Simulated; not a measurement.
# NiPt4: what a guessed cell relaxes into, part 3 of 3

Aim: relax a trial structure of NiPt4 and see where it ends.

DFT PBE, scalar-relativistic, plane waves, PAW. Earlier steps stand in the parts before.

**4. Changed: starting moments, ecutwfc 800 eV, mp_grid.shift [0.5, 0.5, 0.5]**

File input.yaml:

```yaml
crystal:
  lattice:
    - [2.746960456, -2.89e-08, 0.0]
    - [-1.373480203, 2.3789375525, 0.0]
    - [0.0, 0.0, 22.8772837]
  atoms:
    - { symbol: Ni, position: [0.3333333333, 0.6666666667, 0.25], spin: 0.2 }
    - { symbol: Ni, position: [0.6666666667, 0.3333333333, 0.75], spin: 0.2 }
    - { symbol: Pt, position: [0.3333333333, 0.6666666667, 0.052609], spin: 0.2 }
    - { symbol: Pt, position: [0.3333333333, 0.6666666667, 0.447391], spin: 0.2 }
    - { symbol: Pt, position: [0.6666666667, 0.3333333333, 0.947391], spin: 0.2 }
    - { symbol: Pt, position: [0.6666666667, 0.3333333333, 0.552609], spin: 0.2 }
    - { symbol: Pt, position: [0.3333333333, 0.6666666667, 0.841652], spin: 0.2 }
    - { symbol: Pt, position: [0.3333333333, 0.6666666667, 0.658348], spin: 0.2 }
    - { symbol: Pt, position: [0.6666666667, 0.3333333333, 0.158348], spin: 0.2 }
    - { symbol: Pt, position: [0.6666666667, 0.3333333333, 0.341652], spin: 0.2 }
basis:
  ecutwfc: "800 eV"
kpoints:
  mp_grid: { grid: [18, 18, 2], shift: [0.5, 0.5, 0.5] }
hamiltonian:
  xc: pbe
scf:
  occupations: { method: gaussian, width: 0.1 }
output:
  forces: true
  eigenvalues: true
  stress: true
magnetization:
  spin_polarized: true
```

Launch:

```console
$ dft run input.yaml --threads 4 --pin off --max-ram 8192MiB --backend cpu --events-out ev --progress --plain --runs-dir out
```

The log of the run:

```text
Warning: crystal.symmetry: narrowed to the stabiliser of the k-point mesh — unitary ops 24 → 8; excluded 16 operations that carry a point of the 18×18×2 mesh (shift [0.5, 0.5, 0.5]) off the mesh (the run samples exactly the mesh kpoints.mp_grid names, as under crystal.symmetry.detect: false, and its converged state has the mesh's symmetry, not the crystal's; ε∞, the Born charges and the force constants of a linear response (`dielectric:` by the response, `phonons.method: dfpt`) are averaged over those of the crystal's operations that the state keeps within a tolerance, where `mesh_tensors`, `unaveraged_element` or `gamma_mean_max_change_ev_ang2` stands beside them; a row that `dielectric.field_direction` solves alone is averaged likewise, with nothing beside; a Γ-centred mesh of equal divisions is mapped onto itself by every operation and keeps the whole group, as does a half-shifted one under kpoints.further_shifts: images)
Warning: RAYON_NUM_THREADS=4 ignored (pool sized by the plan → 4); use --threads N
Engine: dft, x86_64-unknown-linux-gnu
Pseudopotentials: kind: paw
Pseudopotential: Ni, paw, valence charge 18, recommended cutoff 420 eV (normal), Ni.paw
Pseudopotential: Pt, paw, valence charge 18, recommended cutoff 420 eV (normal), Pt.paw
Functional definition: PBE
  parameter kappa = 0.804
  parameter beta = 0.06672455060314922
  exchange = pbe_x(kappa = kappa, mu = beta*pi^2/3)
  correlation = pbe_c(beta = beta)
Crystal: 10 atoms, lattice volume = 149.500 Å³
Basis set: ecut = 800 eV, 7713 PW (Γ), exchange–correlation on 54×54×432 points (8 copies of the dense FFT grid, shifted against one another)
Bands: 110, of which v1, the nominal top of the filled ones, is band 90 counted from 1 (89 counted from 0)
Symmetry: 8 space group operations
k-points: 90 of 648
Non-local potential: Ni, projectors of the file, l = 0: 3, l = 1: 2, l = 2: 3, l = 3: 1
Non-local potential: Pt, projectors of the file, l = 0: 3, l = 1: 2, l = 2: 2, l = 3: 1
PAW form: soft (Blöchl's): semilocal exchange-correlation on the pseudo side does not see the compensation charge
PAW one-centre angular grid: Ni, 590 points (default); XC on 64 Gauss nodes
PAW one-centre angular grid: Pt, 590 points (default); XC on 64 Gauss nodes
Initial density: superposition of atomic densities (chi_scale 0.1, normalization cell)
Starting moments: Σ|m| = 2 μB on 10 of 10 sites
Initial wavefunctions: pseudopotential atomic-orbital guess
Functional: x = pbe(κ = 0.804, μ = 0.2195149727645171), c = pbe(β = 0.06672455060314922)
SCF iter   1: F=—  HF=-111861.215968 eV  |F-HF|=—  |Δ(HF+E_count)|=         —  Δρ=6.14e-2 (↑6.14e-2 ↓4.22e-2)  dr2=2.23e1  dr2_m=1.18e0  M=2.499 μB ∫|m|=2.540 μB  β_m=0.30  ethr=3.10e-3  ⟨swp⟩=5.1  Hψ=60893  notcnv=0  defer=620
Mixer restart at iter 1: flushing history
preconditioner: auto → Kerker (q_TF=auto, 2.814 Å⁻¹)  [metal: Δε(μ)=0.001 eV  Ē_g=8.790 eV  σ=0.100 eV  W_gap=0.00  n_scr=62 (ndim 8)  ℏωp=30.4 eV  f_vac=0.000  D(μ)=21.36/eV (n_scr^D=324)]
spin=Collinear: Kerker preconditioning applied to the charge; magnetization (m = ρ↑ − ρ↓) channel mixes plain (no charge-response kernel on spin).
SCF iter   2: F=—  HF=-111862.605212 eV  |F-HF|=—  |Δ(HF+E_count)|=    1.39e0  Δρ=4.20e-2 (↑4.20e-2 ↓3.02e-2)  dr2=1.56e1  dr2_m=4.55e-1  M=2.388 μB ∫|m|=2.446 μB  β_m=0.64  ethr=3.10e-3  ⟨swp⟩=2.0  Hψ=24439  notcnv=0  defer=1887
SCF iter   3: F=—  HF=-111863.558503 eV  |F-HF|=—  |Δ(HF+E_count)|=   9.53e-1  Δρ=2.29e-2 (↑1.12e-2 ↓2.29e-2)  dr2=6.77e0  dr2_m=5.70e-2  M=1.967 μB ∫|m|=2.089 μB  β_m=0.74  ethr=3.10e-3  ⟨swp⟩=2.7  Hψ=31853  notcnv=0  defer=1907
SCF iter   4: F=—  HF=-111863.156950 eV  |F-HF|=—  |Δ(HF+E_count)|=   4.02e-1  Δρ=6.30e-2 (↑1.55e-2 ↓6.30e-2)  dr2=5.18e0  dr2_m=9.75e-1  M=3.320 μB ∫|m|=3.464 μB  β_m=0.51  ethr=3.10e-3  ⟨swp⟩=3.0  Hψ=39796  notcnv=0  defer=1952
SCF iter   5: F=—  HF=-111863.144230 eV  |F-HF|=—  |Δ(HF+E_count)|=   1.27e-2  Δρ=3.71e-2 (↑6.73e-3 ↓3.71e-2)  dr2=1.35e0  dr2_m=5.09e-1  M=3.214 μB ∫|m|=3.368 μB  β_m=0.69  ethr=2.88e-3  ⟨swp⟩=2.2  Hψ=26265  notcnv=0  defer=1942
SCF iter   6: F=—  HF=-111863.335616 eV  |F-HF|=—  |Δ(HF+E_count)|=   1.91e-1  Δρ=9.79e-3 (↑2.56e-3 ↓9.79e-3)  dr2=1.45e-1  dr2_m=3.33e-2  M=3.327 μB ∫|m|=3.523 μB  β_m=0.79  ethr=7.51e-4  ⟨swp⟩=2.3  Hψ=28014  notcnv=0  defer=1939
SCF iter   7: F=—  HF=-111863.359145 eV  |F-HF|=—  |Δ(HF+E_count)|=   2.35e-2  Δρ=7.80e-4 (↑4.78e-4 ↓7.80e-4)  dr2=6.04e-4  dr2_m=4.21e-4  M=3.346 μB ∫|m|=3.556 μB  β_m=0.89  ethr=8.07e-5  ⟨swp⟩=2.0  Hψ=29968  notcnv=0  defer=1914
SCF iter   8: F=—  HF=-111863.359287 eV  |F-HF|=—  |Δ(HF+E_count)|=   1.42e-4  Δρ=1.46e-4 (↑1.08e-4 ↓1.46e-4)  dr2=3.48e-5  dr2_m=1.23e-5  M=3.359 μB ∫|m|=3.577 μB  β_m=0.95  ethr=3.36e-7  ⟨swp⟩=2.0  Hψ=36801  notcnv=0  defer=1912
SCF iter   9: F=—  HF=-111863.359288 eV  |F-HF|=—  |Δ(HF+E_count)|=   1.04e-6  Δρ=4.47e-5 (↑4.34e-5 ↓4.47e-5)  dr2=4.30e-6  dr2_m=1.25e-6  M=3.361 μB ∫|m|=3.579 μB  β_m=0.97  ethr=1.93e-8  ⟨swp⟩=2.0  Hψ=31554  notcnv=0  defer=1912
SCF iter  10: F=—  HF=-111863.359288 eV  |F-HF|=—  |Δ(HF+E_count)|=   2.61e-7  Δρ=3.18e-5 (↑7.81e-6 ↓3.18e-5)  dr2=2.41e-6  dr2_m=2.50e-7  M=3.363 μB ∫|m|=3.581 μB  β_m=0.99  ethr=2.39e-9  ⟨swp⟩=2.0  Hψ=27178  notcnv=0  defer=1912
SCF iter  11: F=—  HF=-111863.359288 eV  |F-HF|=—  |Δ(HF+E_count)|=   1.64e-7  Δρ=3.47e-6 (↑2.44e-6 ↓3.47e-6)  dr2=3.28e-8  dr2_m=4.23e-9  M=3.363 μB ∫|m|=3.581 μB  β_m=0.97  ethr=1.34e-9  ⟨swp⟩=1.4  Hψ=19942  notcnv=0  defer=1912
SCF iter  12: F=—  HF=-111863.359288 eV  |F-HF|=—  |Δ(HF+E_count)|=   2.19e-8  Δρ=8.94e-6 (↑1.05e-6 ↓8.94e-6)  dr2=1.52e-7  dr2_m=2.71e-8  M=3.363 μB ∫|m|=3.581 μB  β_m=0.97  ethr=1.82e-11  ⟨swp⟩=2.0  Hψ=36139  notcnv=0  defer=1912
SCF iter  13: F=—  HF=-111863.359288 eV  |F-HF|=—  |Δ(HF+E_count)|=   1.63e-9  Δρ=2.21e-6 (↑8.29e-7 ↓2.21e-6)  dr2=7.52e-9  dr2_m=2.75e-9  M=3.363 μB ∫|m|=3.581 μB  β_m=0.98  ethr=1.82e-11  ⟨swp⟩=2.0  Hψ=29803  notcnv=0  defer=1912
SCF iter  14: F=—  HF=-111863.359288 eV  |F-HF|=—  |Δ(HF+E_count)|=   1.08e-9  Δρ=2.50e-6 (↑5.35e-7 ↓2.50e-6)  dr2=1.33e-8  dr2_m=1.63e-9  M=3.363 μB ∫|m|=3.581 μB  β_m=0.75  ethr=4.18e-12  ⟨swp⟩=1.7  Hψ=21341  notcnv=0  defer=1912
SCF iter  15: F=-111863.359288 eV  HF=-111863.359288 eV  |F-HF|=2.38e-8  |Δ(HF+E_count)|=  2.91e-10  Δρ=3.02e-6 (↑4.65e-7 ↓3.02e-6)  dr2=2.54e-8  dr2_m=2.83e-9  M=3.363 μB ∫|m|=3.581 μB  ethr=4.18e-12  ⟨swp⟩=8.8  Hψ=78266  notcnv=0
SCF 1 converged in 15 iterations: F = -111863.359288 eV  dr2 = 2.54e-8
SCF converged after 15 iterations
Magnetization: 3.3631 μB (91.6816 up, 88.3184 down)
Absolute magnetization: 3.5822 μB (∫|ρ↑−ρ↓|, with the PAW one-centre terms)
Spin contamination: 0.1051 ħ² per cell (⟨S²⟩ above its minimum at these occupations)
Per-site moments (μB) at R_I (Å): [(0.917303603516749, 1.0844608109028524), (0.9173036035167489, 1.0844608109028515), (0.1461322281238261, 1.13312118809112), (0.1461322281238262, 1.13312118809112), (0.14613222812382612, 1.13312118809112), (0.14613222812382656, 1.13312118809112), (0.25311446224958994, 1.0844608109028515), (0.2531144622495905, 1.0844608109028528), (0.25311446224959044, 1.0844608109028524), (0.25311446224959083, 1.0844608109028524)]
Free energy (F): -111863.359288 eV
Harris-Foulkes:  -111863.359288 eV  (|F-HF|=2.38e-8)
Internal energy: -111863.257750 eV  (E = F + TS)
E sigma→0 (E₀):  -111863.308519 eV
Entropy (-TS):   -0.101538 eV (-10.154 meV/atom)
Fermi energy:    21.226731 eV
--- Per-component energies (eV) ---
  E_band       = -1767.532855
  E_kinetic    = 5659.094821
  E_local      = -20096.546393  (includes V_loc(G=0)·N_el)
  E_nonlocal   = 2876.509255
  E_hartree    = 7899.482893
  E_xc         = -2261.201896
  E_vxc        = -2637.829508  (∫ρ·V_xc dr)
  E_paw        = -78896.357904  (= ΣΔE_a)
  E_vpaw       = -3367.715223  (= ΣTr[D̂ρ^β])
  E_aug_tail   = 0.000363  (compensation charges beyond the density's cutoff)
  E_ewald      = -27044.238890
  E_smearing   = -0.101538  (= −TS)
  E_closure    = 0.000000  (closes the sum)
  Σ components = -111863.359288   (vs F -111863.359288, Δ=0.00e0)
--- Forces (eV/Å), atoms counted from 1 ---
  atom   1  Ni    -0.00112846     0.00065152     0.00000000
  atom   2  Ni     0.00112846    -0.00065152    -0.00000000
  atom   3  Pt     0.00084085    -0.00048546     0.00445222
  atom   4  Pt     0.00084085    -0.00048546    -0.00445222
  atom   5  Pt    -0.00084085     0.00048546    -0.00445222
  atom   6  Pt    -0.00084085     0.00048546     0.00445222
  atom   7  Pt    -0.00056529     0.00032637     0.00422534
  atom   8  Pt    -0.00056529     0.00032637    -0.00422534
  atom   9  Pt     0.00056529    -0.00032637    -0.00422534
  atom  10  Pt     0.00056529    -0.00032637     0.00422534
  max |Σ_I F_I| component: 2.08e-17 eV/Å
--- Stress (GPa, compression-positive) ---
        0.084173      -0.029261      -0.000000
       -0.029261       0.050385       0.000000
       -0.000000       0.000000      -0.265938
  P = ⅓ Tr σ = -0.0438 GPa (-0.438 kbar)
--- Band table (eV; the first three rows and the last of 180) ---
  k-point 0 ↑: bands = ["-82.4160", "-82.4160", "-77.2935", "-77.2935", "-77.2935", "-77.2935", "-77.0880", "-77.0880", "-77.0789", "-77.0789", "-42.9659", "-42.9659", "-42.6926", "-42.6926", "-42.6899", "-42.6899", "-31.4938", "-31.4925", "-31.4820", "-31.4806", "-31.3727", "-31.3727", "-31.3725", "-31.3725", "-31.3646", "-31.3645", "-31.3645", "-31.3645", "-31.2606", "-31.2604", "-31.1931", "-31.1931", "-31.1825", "-31.1825", "-31.1732", "-31.1732", "-31.1630", "-31.1630", "-31.1114", "-31.1113", "11.6579", "11.8079", "12.1935", "12.5692", "13.2002", "13.5233", "13.9874", "14.0495", "15.2363", "15.2566", "17.0316", "17.0804", "17.1156", "17.2692", "17.5081", "17.5252", "17.6020", "17.6106", "17.6275", "17.6345", "17.6887", "17.7260", "17.7290", "17.7499", "17.8419", "17.8463", "17.8861", "17.9305", "18.0098", "18.0500", "18.0536", "18.4870", "18.7742", "18.8127", "18.9331", "18.9486", "18.9934", "19.0849", "19.1291", "19.1398", "19.2160", "19.2221", "19.6065", "19.7183", "19.7370", "19.8657", "19.8854", "19.9638", "20.1961", "20.2260", "20.3256", "20.4331", "20.5879", "20.6115", "20.7009", "20.8658", "20.8740", "20.8868", "21.2563", "21.6422", "26.5148", "27.5708", "29.3869", "31.1606", "32.9594", "34.3895", "35.5103", "35.8864", "36.4687", "36.6968"]
  k-point 1 ↑: bands = ["-82.4157", "-82.4157", "-77.2916", "-77.2916", "-77.2916", "-77.2916", "-77.0860", "-77.0860", "-77.0772", "-77.0772", "-42.9654", "-42.9654", "-42.6947", "-42.6947", "-42.6927", "-42.6927", "-31.4883", "-31.4871", "-31.4780", "-31.4767", "-31.4026", "-31.4026", "-31.4022", "-31.4022", "-31.3721", "-31.3721", "-31.3720", "-31.3720", "-31.2591", "-31.2590", "-31.2220", "-31.2220", "-31.2002", "-31.2002", "-31.1892", "-31.1892", "-31.1702", "-31.1702", "-31.1103", "-31.1103", "11.9344", "12.0844", "12.4623", "12.8421", "13.4651", "13.8017", "14.2528", "14.3165", "15.3883", "15.4101", "17.0033", "17.0917", "17.0963", "17.1045", "17.3488", "17.3772", "17.4179", "17.4947", "17.5029", "17.5601", "17.7491", "17.7889", "17.8041", "17.8218", "17.9327", "17.9397", "17.9637", "18.0381", "18.0460", "18.1681", "18.2489", "18.2540", "18.6460", "18.7085", "18.7866", "18.8755", "18.9722", "18.9963", "19.0407", "19.0546", "19.1195", "19.1511", "19.3078", "19.4109", "19.6509", "19.6850", "19.8286", "19.8624", "20.1549", "20.2637", "20.3109", "20.5359", "20.5742", "20.6247", "20.8985", "20.9045", "20.9489", "21.3519", "22.0229", "22.6408", "26.5294", "27.6678", "29.5126", "31.3055", "33.1411", "34.6519", "35.8450", "36.2510", "36.7857", "36.9330"]
  k-point 2 ↑: bands = ["-82.4150", "-82.4150", "-77.2885", "-77.2885", "-77.2885", "-77.2885", "-77.0827", "-77.0827", "-77.0744", "-77.0744", "-42.9646", "-42.9646", "-42.7010", "-42.7010", "-42.6946", "-42.6946", "-31.4798", "-31.4788", "-31.4718", "-31.4708", "-31.4516", "-31.4515", "-31.4512", "-31.4512", "-31.3846", "-31.3846", "-31.3845", "-31.3845", "-31.2741", "-31.2741", "-31.2683", "-31.2683", "-31.2264", "-31.2263", "-31.2031", "-31.2031", "-31.1819", "-31.1819", "-31.1095", "-31.1094", "12.4080", "12.5556", "12.9158", "13.2960", "13.8959", "14.2537", "14.6764", "14.7430", "15.6232", "15.6434", "16.8770", "16.9057", "16.9741", "17.0055", "17.0717", "17.1990", "17.2074", "17.2487", "17.3602", "17.3845", "17.5456", "17.6807", "17.7362", "17.7839", "18.1173", "18.1330", "18.2138", "18.2823", "18.3316", "18.3638", "18.3660", "18.3828", "18.5608", "18.5767", "18.6025", "18.7367", "18.8961", "18.9888", "19.0403", "19.0760", "19.1003", "19.1096", "19.1944", "19.2509", "19.5948", "19.6459", "19.7670", "19.8655", "20.1018", "20.2889", "20.3380", "20.5525", "20.6375", "20.7190", "20.9236", "20.9319", "21.3008", "21.9237", "22.8629", "23.7206", "26.5781", "27.8608", "29.7327", "31.5321", "33.3996", "34.9899", "35.7733", "35.8029", "36.3187", "36.6807"]
  k-point 89 ↓: bands = ["-81.2969", "-81.2969", "-77.1202", "-77.1202", "-77.1202", "-77.1202", "-76.9761", "-76.9761", "-76.9730", "-76.9730", "-41.8088", "-41.8088", "-41.6912", "-41.6912", "-41.6485", "-41.6485", "-31.5913", "-31.5909", "-31.5902", "-31.5898", "-31.4854", "-31.4854", "-31.4632", "-31.4632", "-31.2929", "-31.2928", "-31.2924", "-31.2923", "-31.2095", "-31.2095", "-31.2051", "-31.2050", "-31.1875", "-31.1875", "-31.1568", "-31.1568", "-31.0624", "-31.0624", "-31.0122", "-31.0122", "14.6170", "14.6445", "14.6892", "14.7052", "14.7716", "14.8141", "14.8487", "14.8669", "15.5336", "15.6374", "15.7940", "15.9443", "16.0999", "16.2303", "16.7462", "16.8422", "17.5792", "17.6550", "18.0437", "18.3084", "18.3562", "18.3927", "18.6682", "18.7768", "18.9035", "19.1009", "19.1292", "19.4230", "19.6292", "19.6648", "19.7205", "19.7553", "20.2685", "20.4016", "20.7236", "20.7346", "20.8843", "21.2062", "21.2084", "21.2644", "21.4012", "21.4142", "21.6177", "21.6326", "21.6513", "21.6610", "21.7199", "21.7225", "21.7391", "21.7915", "21.7965", "22.1736", "22.3469", "22.7250", "22.9051", "23.1989", "23.9019", "24.4997", "25.0015", "25.1945", "27.6819", "27.7431", "27.8608", "28.0929", "28.3356", "28.4732", "28.9557", "29.0541", "29.5942", "29.9274"]
```

Wall time 4.7 min (4 threads of Intel Xeon Platinum 8259CL at 2.50GHz (Skylake/Cascade Lake), shared host); peak memory 4.6 GiB.

| run | ending | energy change | pressure (GPa) | gap (eV) | abs. moment (μB) | force (eV/Å) | cycles | time |
| --- | --- | --- | --- | --- | --- | --- | --- | --- |
| step 3 | converged | 0 | 0.0 | 0.00 | 3.55 | 0.00 | - | 3.7 min |
| variant | converged | -2.6 meV/atom | 0.0 | 0.00 | 3.58 | 0.00 | 15 | 4.7 min |

Changing the spin start, cutoff and k-point mesh moves the energy by -2.6 meV/atom.

**5. Summary of results**

This closing draws on all 3 parts.

| quantity | value |
| --- | --- |
| symmetry at the end (tolerance 0.05 Å) | space group P6_3/mmc (No. 194) |
| conventional cell | a = 2.747 Å, b = 2.747 Å, c = 22.877 Å, α = 90.00°, β = 90.00°, γ = 120.00° |
| volume | 14.95 Å³/atom |
| energy over the elements | +0.03 eV/atom |
| gap on the mesh | none (metal) |
| total moment | 3.33 μB/cell |

In words: The space group P6_3/mmc (No. 194) is kept, at nearly the size of the first guess. The formation energy of this structure is too near zero to say whether it is bound against the elements. No finished test with a distortion of lower symmetry is shown, so the end may be a saddle point. Spin-orbit coupling is left out for Pt. Other magnetic orders were not searched.
